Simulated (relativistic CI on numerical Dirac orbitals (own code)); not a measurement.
# Ions with 103 electrons, Hs⁵⁺ to Cn⁹⁺: levels along an isoelectronic sequence

How do the lowest levels of 103-electron ions move as Z rises from 108 to 112? Each ion is run with the same configurations.

The numbers are computed with relativistic CI on numerical Dirac orbitals (own code) version 4 (Dirac-Coulomb-Breit CI, KLI orbitals optimised for each configuration, model QED (radiative potential, 1s self-energy scaled to tabulated hydrogen-like ionisation energies)), except any that are marked as measured or tabulated.

## 1. Starting point

* electrons: 103
* ions: Hs⁵⁺, Mt⁶⁺, Ds⁷⁺, Rg⁸⁺, Cn⁹⁺
* configurations: [Rn] 5f14 6d3; [Rn] 5f14 7s2 7p; [Rn] 5f14 6d2 7s; [Rn] 5f14 6d2 6f; [Xe] 4f14 5d10 5f14 6s2 6p5 6d4; [Rn] 5f14 6d2 7p; [Rn] 5f14 6d 7s2; [Rn] 5f14 6f 7s2

## 2. Hs⁵⁺ (Z = 108)

The run's settings:

```ini
atom Hs  Z=108  charge=5  electrons=103
nucleus A=269  rms_radius_fm=5.9666
hamiltonian dirac-coulomb  breit=on  qed=on  c_scale=1
orbitals kli  potential=per-configuration
slater_scale 1
correlation none
mixing on
configurations
  [Rn] 5f14 6d3
  [Rn] 5f14 7s2 7p
  [Rn] 5f14 6d2 7s
  [Rn] 5f14 6d2 6f
  [Xe] 4f14 5d10 5f14 6s2 6p5 6d4
  [Rn] 5f14 6d2 7p
  [Rn] 5f14 6d 7s2
  [Rn] 5f14 6f 7s2
end
```

Command:

```sh
$ python run_levels.py task.json out
```

One command runs all members of the session, one after another, from task.json.

Main fields of the result record, rounded:

```text
{
  "status": "converged",
  "levels [i, E_cm, J2, conf, term, w_term, jj, w_jj, g, tau_s]": [
    [0, 0, 3, "6p6 6d3", "4F", 0.6535, "6d3/2^3", 0.8744, 0.5904, "-"],
    [1, 12773.927, 5, "6p6 6d3", "4F", 0.9023, "6d3/2^2 6d5/2", 0.9476, 1.045, 0.01551],
    [2, 18531.032, 3, "6p6 6d3", "2P", 0.3514, "6d3/2^2 6d5/2", 0.8807, 1.235, 0.01602],
    [3, 19760.045, 7, "6p6 6d3", "4F", 0.6417, "6d3/2^2 6d5/2", 0.7655, 1.128, 0.1143],
    [4, 21609.007, 1, "6p6 6d3", "4P", 0.4845, "6d3/2^2 6d5/2", 0.9521, 1.641, 0.04497],
    [5, 22428.078, 9, "6p6 6d3", "2G", 0.4278, "6d3/2^2 6d5/2", 0.8823, 1.123, 4.263],
    [6, 34492.123, 7, "6p6 6d3", "2G", 0.6063, "6d3/2 6d5/2^2", 0.8388, 1.018, 0.005961],
    [7, 35462.913, 5, "6p6 6d3", "4P", 0.6307, "6d3/2^2 6d5/2", 0.4896, 1.407, 0.01786],
    [8, 37359.237, 9, "6p6 6d3", "4F", 0.5015, "6d3/2 6d5/2^2", 0.7963, 1.122, 0.009859],
    [9, 38201.165, 3, "6p6 6d3", "4P", 0.3297, "6d3/2 6d5/2^2", 0.6053, 0.986, 0.006542],
    [10, 39042.962, 1, "6p6 6d3", "4P", 0.5117, "6d3/2 6d5/2^2", 0.9075, 1.698, 0.008614],
    [11, 42761.813, 5, "6p6 6d2 7s", "4F", 0.2729, "6d3/2^2 7s", 0.5048, 1.18, 0.02174],
    [12, 43502.623, 3, "6p6 6d2 7s", "4F", 0.638, "6d3/2^2 7s", 0.5349, 0.7011, 0.007843],
    [13, 46520.343, 11, "6p6 6d3", "2H", 1, "6d3/2 6d5/2^2", 1, 1.091, 0.01997],
    [14, 48522.023, 5, "6p6 6d3", "2D", 0.5602, "6d3/2 6d5/2^2", 0.4583, 1.08, 0.009152],
    [15, 51567.815, 7, "6p6 6d3", "2F", 0.7755, "6d3/2 6d5/2^2", 0.788, 1.126, 0.01373],
    [16, 52220.765, 5, "6p6 6d2 7s", "4F", 0.5242, "6d3/2 6d5/2^2", 0.4065, 1.038, 0.01042],
    [17, 54914.891, 3, "6p6 6d3", "2P", 0.3995, "6d5/2^3", 0.591, 1.164, 0.005397],
    [18, 56301.611, 9, "6p6 6d3", "2G", 0.5059, "6d5/2^3", 0.8355, 1.111, 0.00461],
    [19, 60067.87, 7, "6p6 6d2 7s", "4F", 0.9174, "6d3/2 6d5/2 7s", 0.8696, 1.226, 0.00639],
    "... 20 more rows left out ..."
  ],
  "lines, the strongest and those to the lowest levels [upper, lower, type, S_au, A_per_s, branching]": [
    [1, 0, "M1", 6.881, 64.48, 1],
    [2, 0, "M1", 1.412, 60.58, 0.9702],
    [3, 1, "M1", 7.569, 8.701, 0.9944],
    [4, 0, "M1", 0.149, 20.28, 0.9117],
    [6, 1, "M1", 3.924, 135.5, 0.8079],
    [7, 2, "M1", 1.586, 34.6, 0.618],
    [9, 0, "E2", 4.379, 9.975, 0.06526],
    [9, 1, "M1", 0.3383, 37.51, 0.2454],
    [9, 2, "M1", 1.751, 89.86, 0.5878],
    [11, 0, "E2", 9.189, 24.52, 0.5331]
  ],
  "n_levels_all": 347,
  "total_energy [Ha]": -42714.111414,
  "configurations [conf, odd, states, E_av_cm, breit_Ha, qed_Ha, corr_Ha]": [
    ["6p6 6d3", 0, 120, 41510.8, 68.92, 49.61, "-"],
    ["6p6 7s2 7p", 1, 6, 273795, 68.93, 49.62, "-"],
    ["6p6 6d2 7s", 0, 90, 76059.4, 68.93, 49.61, "-"],
    ["6p6 6d2 6f", 1, 630, 289980, 68.92, 49.61, "-"],
    ["6p5 6d4", 1, 1260, 468619, 68.92, 49.61, "-"],
    ["6p6 6d2 7p", 1, 270, 183617, 68.93, 49.61, "-"],
    ["6p6 6d 7s2", 0, 10, 121355, 68.93, 49.62, "-"],
    ["6p6 6f 7s2", 1, 14, 392520, 68.93, 49.62, "-"]
  ]
}
```

Run time: 1.9 s. Hardware: 1 thread of Arm Neoverse N1, shared host.

## 3. Mt⁶⁺ (Z = 109)

Changes to the settings of step 2:

```diff
@@ -1,3 +1,3 @@
-atom Hs  Z=108  charge=5  electrons=103
-nucleus A=269  rms_radius_fm=5.9666
+atom Mt  Z=109  charge=6  electrons=103
+nucleus A=277  rms_radius_fm=6.0196
 hamiltonian dirac-coulomb  breit=on  qed=on  c_scale=1
```

Results of the run:

```text
{
  "status": "converged",
  "levels [i, E_cm, J2, conf, term, w_term, jj, w_jj, g, tau_s]": [
    [0, 0, 3, "6p6 6d3", "4F", 0.6296, "6d3/2^3", 0.8967, 0.6061, "-"],
    [1, 16174.57, 5, "6p6 6d3", "4F", 0.895, "6d3/2^2 6d5/2", 0.9551, 1.047, 0.007856],
    [2, 22477.446, 3, "6p6 6d3", "4P", 0.3677, "6d3/2^2 6d5/2", 0.9097, 1.244, 0.008385],
    [3, 24125.211, 7, "6p6 6d3", "4F", 0.5916, "6d3/2^2 6d5/2", 0.8089, 1.114, 0.08386],
    [4, 26112.695, 1, "6p6 6d3", "4P", 0.5351, "6d3/2^2 6d5/2", 0.9734, 1.74, 0.02277],
    [5, 26674.037, 9, "6p6 6d3", "2G", 0.4318, "6d3/2^2 6d5/2", 0.9176, 1.105, 5.413],
    [6, 41965.004, 7, "6p6 6d3", "2G", 0.5632, "6d3/2 6d5/2^2", 0.8727, 1.036, 0.003162],
    [7, 42130.001, 5, "6p6 6d3", "4P", 0.6973, "6d3/2^2 6d5/2", 0.5879, 1.442, 0.01149],
    [8, 45130.605, 9, "6p6 6d3", "4F", 0.5191, "6d3/2 6d5/2^2", 0.8457, 1.129, 0.005406],
    [9, 48111.257, 3, "6p6 6d3", "4P", 0.4477, "6d3/2 6d5/2^2", 0.9214, 1.184, 0.00229],
    [10, 48156.897, 1, "6p6 6d3", "2P", 0.4802, "6d3/2 6d5/2^2", 0.9423, 1.596, 0.004307],
    [11, 54928.988, 11, "6p6 6d3", "2H", 1, "6d3/2 6d5/2^2", 1, 1.091, 0.01109],
    [12, 55836.653, 5, "6p6 6d3", "2D", 0.6106, "6d3/2 6d5/2^2", 0.688, 1.182, 0.006706],
    [13, 57539.45, 5, "6p6 6d3", "2F", 0.5108, "6d3/2 6d5/2^2", 0.6132, 1.046, 0.005363],
    "... 26 more rows left out ..."
  ],
  "n_levels_all": 347,
  "total_energy [Ha]": -43795.294691,
  "configurations [conf, odd, states, E_av_cm, breit_Ha, qed_Ha, corr_Ha]": [
    ["6p6 6d3", 0, 120, 48974.3, 71.48, 51.39, "-"],
    ["6p6 7s2 7p", 1, 6, 358465, 71.49, 51.4, "-"],
    ["6p6 6d2 7s", 0, 90, 103352, 71.48, 51.39, "-"],
    ["6p6 6d2 6f", 1, 630, 340719, 71.48, 51.39, "-"],
    ["6p5 6d4", 1, 1260, 511996, 71.47, 51.39, "-"],
    ["6p6 6d2 7p", 1, 270, 228377, 71.48, 51.39, "-"],
    ["6p6 6d 7s2", 0, 10, 168928, 71.48, 51.4, "-"],
    ["6p6 6f 7s2", 1, 14, 482701, 71.48, 51.4, "-"]
  ]
}
```

Run time: 1.9 s. Hardware: 1 thread of Arm Neoverse N1, shared host.

## 4. Ds⁷⁺ (Z = 110)

Changes to the settings of step 3:

```diff
@@ -1,3 +1,3 @@
-atom Mt  Z=109  charge=6  electrons=103
-nucleus A=277  rms_radius_fm=6.0196
+atom Ds  Z=110  charge=7  electrons=103
+nucleus A=282  rms_radius_fm=6.0522
 hamiltonian dirac-coulomb  breit=on  qed=on  c_scale=1
```

Results of the run:

```text
{
  "status": "converged",
  "levels [i, E_cm, J2, conf, term, w_term, jj, w_jj, g, tau_s]": [
    [0, 0, 3, "6p6 6d3", "4F", 0.6047, "6d3/2^3", 0.9146, 0.6224, "-"],
    [1, 19927.706, 5, "6p6 6d3", "4F", 0.8869, "6d3/2^2 6d5/2", 0.9613, 1.048, 0.004329],
    [2, 26568.29, 3, "6p6 6d3", "4P", 0.3787, "6d3/2^2 6d5/2", 0.9282, 1.24, 0.004783],
    [3, 28758.191, 7, "6p6 6d3", "4F", 0.5472, "6d3/2^2 6d5/2", 0.8433, 1.102, 0.06584],
    [4, 30690.472, 1, "6p6 6d3", "4P", 0.5587, "6d3/2^2 6d5/2", 0.9819, 1.786, 0.0127],
    [5, 31147.104, 9, "6p6 6d3", "2G", 0.4325, "6d3/2^2 6d5/2", 0.9398, 1.092, 7.149],
    [6, 48627.499, 5, "6p6 6d3", "4P", 0.6716, "6d3/2^2 6d5/2", 0.6569, 1.427, 0.007993],
    [7, 49982.286, 7, "6p6 6d3", "2G", 0.5225, "6d3/2 6d5/2^2", 0.8985, 1.051, 0.001823],
    [8, 53529.7, 9, "6p6 6d3", "4F", 0.5283, "6d3/2 6d5/2^2", 0.8796, 1.134, 0.003163],
    [9, 57179.275, 3, "6p6 6d3", "4P", 0.4429, "6d3/2 6d5/2^2", 0.9554, 1.181, 0.001305],
    [10, 57566.423, 1, "6p6 6d3", "2P", 0.5201, "6d3/2 6d5/2^2", 0.96, 1.55, 0.002404],
    [11, 63884.166, 11, "6p6 6d3", "2H", 1, "6d3/2 6d5/2^2", 1, 1.091, 0.006606],
    [12, 65864.686, 5, "6p6 6d3", "2D", 0.7915, "6d3/2 6d5/2^2", 0.6458, 1.162, 0.003032],
    [13, 67222.176, 5, "6p6 6d3", "2F", 0.5448, "6d3/2 6d5/2^2", 0.8495, 1.084, 0.003884],
    "... 26 more rows left out ..."
  ],
  "n_levels_all": 347,
  "total_energy [Ha]": -44898.279455,
  "configurations [conf, odd, states, E_av_cm, breit_Ha, qed_Ha, corr_Ha]": [
    ["6p6 6d3", 0, 120, 56942.8, 74.12, 53.21, "-"],
    ["6p6 7s2 7p", 1, 6, 447198, 74.13, 53.22, "-"],
    ["6p6 6d2 7s", 0, 90, 132182, 74.13, 53.21, "-"],
    ["6p6 6d2 6f", 1, 630, 390395, 74.12, 53.21, "-"],
    ["6p5 6d4", 1, 1260, 556551, 74.11, 53.21, "-"],
    ["6p6 6d2 7p", 1, 270, 275279, 74.13, 53.21, "-"],
    ["6p6 6d 7s2", 0, 10, 218998, 74.13, 53.22, "-"],
    ["6p6 6f 7s2", 1, 14, 573822, 74.13, 53.22, "-"]
  ]
}
```

It took 1.8 s on 1 thread of Arm Neoverse N1, shared host.

## 5. Rg⁸⁺ (Z = 111)

Changes to the settings of step 4:

```diff
@@ -1,2 +1,2 @@
-atom Ds  Z=110  charge=7  electrons=103
+atom Rg  Z=111  charge=8  electrons=103
 nucleus A=282  rms_radius_fm=6.0522
```

Results of the run:

```text
{
  "status": "converged",
  "levels [i, E_cm, J2, conf, term, w_term, jj, w_jj, g, tau_s]": [
    [0, 0, 3, "6p6 6d3", "4F", 0.5815, "6d3/2^3", 0.9289, 0.6375, "-"],
    [1, 24010.869, 5, "6p6 6d3", "4F", 0.879, "6d3/2^2 6d5/2", 0.9665, 1.049, 0.002547],
    [2, 30891.552, 3, "6p6 6d3", "4P", 0.3836, "6d3/2^2 6d5/2", 0.9416, 1.233, 0.002897],
    [3, 33649.235, 7, "6p6 6d3", "4F", 0.5091, "6d3/2^2 6d5/2", 0.8703, 1.091, 0.05387],
    [4, 35450.864, 1, "6p6 6d3", "4P", 0.57, "6d3/2^2 6d5/2", 0.9862, 1.808, 0.007572],
    [5, 35865.731, 9, "6p6 6d3", "2G", 0.4317, "6d3/2^2 6d5/2", 0.9545, 1.082, 9.595],
    [6, 55215.563, 5, "6p6 6d3", "4P", 0.6305, "6d3/2^2 6d5/2", 0.717, 1.405, 0.005827],
    [7, 58576.7, 7, "6p6 6d3", "2G", 0.487, "6d3/2 6d5/2^2", 0.9181, 1.064, 0.001117],
    [8, 62529.826, 9, "6p6 6d3", "4F", 0.5322, "6d3/2 6d5/2^2", 0.9037, 1.137, 0.001949],
    [9, 66566.563, 3, "6p6 6d3", "4P", 0.4361, "6d3/2 6d5/2^2", 0.9683, 1.171, 0.0008118],
    [10, 67345.689, 1, "6p6 6d3", "2P", 0.5417, "6d3/2 6d5/2^2", 0.9702, 1.527, 0.001448],
    [11, 73383.368, 11, "6p6 6d3", "2H", 1, "6d3/2 6d5/2^2", 1, 1.09, 0.004148],
    [12, 75068.771, 5, "6p6 6d3", "2D", 0.621, "6d3/2 6d5/2^2", 0.7036, 1.154, 0.001835],
    [13, 77764.333, 5, "6p6 6d3", "2F", 0.4268, "6d3/2 6d5/2^2", 0.8998, 1.114, 0.002475],
    "... 26 more rows left out ..."
  ],
  "n_levels_all": 347,
  "total_energy [Ha]": -46024.094685,
  "configurations [conf, odd, states, E_av_cm, breit_Ha, qed_Ha, corr_Ha]": [
    ["6p6 6d3", 0, 120, 65410.1, 76.86, 55.07, "-"],
    ["6p6 7s2 7p", 1, 6, 539498, 76.87, 55.08, "-"],
    ["6p6 6d2 7s", 0, 90, 162333, 76.87, 55.07, "-"],
    ["6p6 6d2 6f", 1, 630, 439292, 76.86, 55.07, "-"],
    ["6p5 6d4", 1, 1260, 602368, 76.85, 55.06, "-"],
    ["6p6 6d2 7p", 1, 270, 324193, 76.87, 55.07, "-"],
    ["6p6 6d 7s2", 0, 10, 271160, 76.87, 55.08, "-"],
    ["6p6 6f 7s2", 1, 14, 665816, 76.87, 55.08, "-"]
  ]
}
```

Run time: 1.8 s. Hardware: 1 thread of Arm Neoverse N1, shared host.

## 6. Cn⁹⁺ (Z = 112)

Changes to the settings of step 5:

```diff
@@ -1,3 +1,3 @@
-atom Rg  Z=111  charge=8  electrons=103
-nucleus A=282  rms_radius_fm=6.0522
+atom Cn  Z=112  charge=9  electrons=103
+nucleus A=285  rms_radius_fm=6.0716
 hamiltonian dirac-coulomb  breit=on  qed=on  c_scale=1
```

Results of the run:

```text
{
  "status": "converged",
  "levels [i, E_cm, J2, conf, term, w_term, jj, w_jj, g, tau_s]": [
    [0, 0, 3, "6p6 6d3", "4F", 0.5608, "6d3/2^3", 0.9403, 0.6511, "-"],
    [1, 28416.678, 5, "6p6 6d3", "4F", 0.8715, "6d3/2^2 6d5/2", 0.9707, 1.051, 0.001578],
    [2, 35485.841, 3, "6p6 6d3", "4P", 0.3856, "6d3/2^2 6d5/2", 0.9516, 1.226, 0.001837],
    [3, 38803.478, 7, "6p6 6d3", "4F", 0.4767, "6d3/2^2 6d5/2", 0.8917, 1.083, 0.04519],
    [4, 40445.066, 1, "6p6 6d3", "4P", 0.5754, "6d3/2^2 6d5/2", 0.9888, 1.819, 0.004751],
    [5, 40847.257, 9, "6p6 6d3", "2G", 0.4302, "6d3/2^2 6d5/2", 0.9646, 1.074, 12.97],
    [6, 61940.755, 5, "6p6 6d3", "4P", 0.5867, "6d3/2^2 6d5/2", 0.768, 1.381, 0.004388],
    [7, 67767.614, 7, "6p6 6d3", "4F", 0.5105, "6d3/2 6d5/2^2", 0.9332, 1.075, 0.0007168],
    [8, 72127.171, 9, "6p6 6d3", "4F", 0.5329, "6d3/2 6d5/2^2", 0.9215, 1.139, 0.001253],
    [9, 76429.23, 3, "6p6 6d3", "4P", 0.4307, "6d3/2 6d5/2^2", 0.9754, 1.163, 0.0005315],
    [10, 77566.799, 1, "6p6 6d3", "2P", 0.5538, "6d3/2 6d5/2^2", 0.9766, 1.516, 0.0009219],
    [11, 83439.028, 11, "6p6 6d3", "2H", 1, "6d3/2 6d5/2^2", 1, 1.09, 0.002715],
    [12, 84661.539, 5, "6p6 6d3", "2D", 0.5474, "6d3/2 6d5/2^2", 0.7604, 1.171, 0.001176],
    [13, 88648.953, 5, "6p6 6d3", "2D", 0.4019, "6d3/2 6d5/2^2", 0.9195, 1.12, 0.001633],
    "... 26 more rows left out ..."
  ],
  "n_levels_all": 347,
  "total_energy [Ha]": -47172.036974,
  "configurations [conf, odd, states, E_av_cm, breit_Ha, qed_Ha, corr_Ha]": [
    ["6p6 6d3", 0, 120, 74385.2, 79.69, 56.94, "-"],
    ["6p6 7s2 7p", 1, 6, 635059, 79.7, 56.95, "-"],
    ["6p6 6d2 7s", 0, 90, 193683, 79.7, 56.95, "-"],
    ["6p6 6d2 6f", 1, 630, 487663, 79.69, 56.94, "-"],
    ["6p5 6d4", 1, 1260, 649535, 79.68, 56.94, "-"],
    ["6p6 6d2 7p", 1, 270, 375040, 79.7, 56.94, "-"],
    ["6p6 6d 7s2", 0, 10, 325177, 79.7, 56.95, "-"],
    ["6p6 6f 7s2", 1, 14, 758704, 79.7, 56.95, "-"]
  ]
}
```

Wall time 1.8 s (1 thread of Arm Neoverse N1, shared host).

## 7. Along the sequence

```csv
ion,lowest level,LS (%),jj (%),excitation 1 (cm⁻¹),excitation 2 (cm⁻¹),excitation 3 (cm⁻¹)
Hs⁵⁺,6d3 [6d3/2^3] J=3/2,65,87,12773.9,18531.0,19760.0
Mt⁶⁺,6d3 [6d3/2^3] J=3/2,63,90,16174.6,22477,24125
Ds⁷⁺,6d3 [6d3/2^3] J=3/2,60,91,19927.7,26568,28758
Rg⁸⁺,6d3 [6d3/2^3] J=3/2,58,93,24011,30892,33649
Cn⁹⁺,6d3 [6d3/2^3] J=3/2,56,94,28417,35486,38803
```

Levels followed by label (cm⁻¹):

```csv
Z,6d3 [6d3/2^3] J=3/2,6d3 4F5/2,6d3 4P5/2
108,0.0,12773.9,35463
109,0.0,16174.6,42130
110,0.0,19927.7,48627
111,0.0,24011,55216
112,0.0,28417,61941
```

## 8. Results

| quantity | value |
| --- | --- |
| lowest level, first ion | 6d3 [6d3/2^3] J=3/2 |
| lowest level, last ion | 6d3 [6d3/2^3] J=3/2 |
| changes of the lowest level | none |
| interval 4F3/2 to 4F5/2 | 12770 to 28420 cm⁻¹ |
| mean jj purity of the low levels | 83 to 93 % |

The lowest level stays 6d3 [6d3/2^3] J=3/2 throughout. The fine-structure interval of 6d3 4F grows as about Z to the power 21.9 over this range, steeper than the fourth power of a bare nucleus, since the screened charge grows faster than Z and higher orders in (Zα)² add to it. Only the listed configurations are in the model, so lower levels can be missing.
